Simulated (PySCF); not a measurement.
# C4N5Re ([Re(N)(CN)4]2-): the cost of one run

Programs: PySCF 2.14.0, with routines of our own; each step states its level. All values are computed. Atoms count from 0.

## (1) The system as given

10 atoms, charge -2, states of the metal's open shell are computed; geometry from: model start, shaken.

## (2) Geometry optimisation at PBE0-D3(BJ)/def2-SVP

Job settings and geometry (Å):

```
{"job": {"xc": "PBE0", "basis": "def2-SVP", "d3": "d3bj", "grid": 1, "maxiter": 45, "solvent": "water", "kind": "geom"}, "charge": -2, "metal": "Re", "open_shell": "d2"}
Re     0.000020     0.004480    -0.004110
N     -0.013360    -0.006820     1.555130
C      1.891730     0.020100    -0.340790
N      3.028820     0.007350    -0.530350
C     -1.889250    -0.013960    -0.333840
N     -3.027700    -0.020160    -0.542570
C     -0.028520     1.871490    -0.361030
N     -0.003530     3.019120    -0.531640
C      0.002350    -1.893630    -0.371160
N     -0.008080    -3.038860    -0.534010
```

The run is started by

```sh
$ OMP_NUM_THREADS=1 python lf_run.py task.json out
```

One launch serves the whole session: the jobs run in the order shown.

Q: Estimate the wall time and peak memory of this first job on 1 thread of Intel Xeon at 2.50GHz, shared host.

About 16 min, with a peak of 1.4 GiB.
